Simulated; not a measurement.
# CH7FP2Si, SMILES C[Si](F)(P)P: energies of removing a hydrogen

Computed with an electronic-structure code, Python API.

Script `bde.py`:
```python
# -*- coding: utf-8 -*-
import dft


def energy_of(molecule, charge=0, unpaired=0):
    calc = (
        molecule.calculation()
        .basis(gaussian='def2-SVP')
        .functional('HF')
        .accuracy('high')
        .scf(lower_state_search='light')
    )
    if charge:
        calc = calc.charge(charge)
    if unpaired:
        calc = calc.spin('collinear', total=unpaired)
    return calc.run(threads=1, pin='off').report['free_energy_ev']

def without(molecule, index):
    rest = dft.Crystal.molecule()
    for i, site in enumerate(molecule.cartesian_sites):
        if i != index:
            rest = rest.atom(site.symbol, site.position_ang)
    return rest


def main():
    mol = (
        dft.Crystal.molecule()
        .atom('C', [1.7456, 0.4276, 0.3726])
        .atom('Si', [0.2564, -0.2417, -0.5312])
        .atom('F', [0.7469, -0.9334, -1.9885])
        .atom('P', [-0.7265, -1.7759, 0.7166])
        .atom('P', [-1.1534, 1.4086, -0.9386])
        .atom('H', [2.2423, 1.1973, -0.253])
        .atom('H', [1.4214, 0.8824, 1.3311])
        .atom('H', [2.4563, -0.3992, 0.5768])
        .atom('H', [-1.9306, -1.8065, -0.0951])
        .atom('H', [-1.2513, -0.8084, 1.6644])
        .atom('H', [-2.2424, 0.5198, -1.3043])
        .atom('H', [-1.5647, 1.5296, 0.4491])
    )

    whole = energy_of(mol, 0)
    hydrogen = energy_of(dft.Crystal.molecule().atom('H', (0, 0, 0)), 0, 1)
    print(f'E(molecule) = {whole:.5f} eV, E(H) = {hydrogen:.5f} eV')
    for index in [7, 11]:
        radical = energy_of(without(mol, index), 0, 1)
        print(f'H{index}: homolysis {96.485332 * (radical + hydrogen - whole):.1f} kJ/mol')


if __name__ == '__main__':
    main()
```

```console
$ python bde.py
E(molecule) = -30243.94704 eV, E(H) = -13.58606 eV
H7: homolysis 377.7 kJ/mol
H11: homolysis 255.2 kJ/mol
```

Notes:
- These settings explore the input space; basis and method may be short of convergence.
- The geometry is a force-field or estimated start, not a minimum of this method, and the basis set is short of its limit. All parts are taken at fixed geometry, without zero-point energy.
- Hartree-Fock leaves correlation out, so bond, atomisation and ionisation energies come out well too low.
- Hardware and time: 25 s on 1 thread of Arm Neoverse V2 (shared host), peak memory 0.59 GiB.

(A comment or docstring line of the script was reworded after the run, the code is as it ran; lines on the test bed's own set-up are left out of the output.)
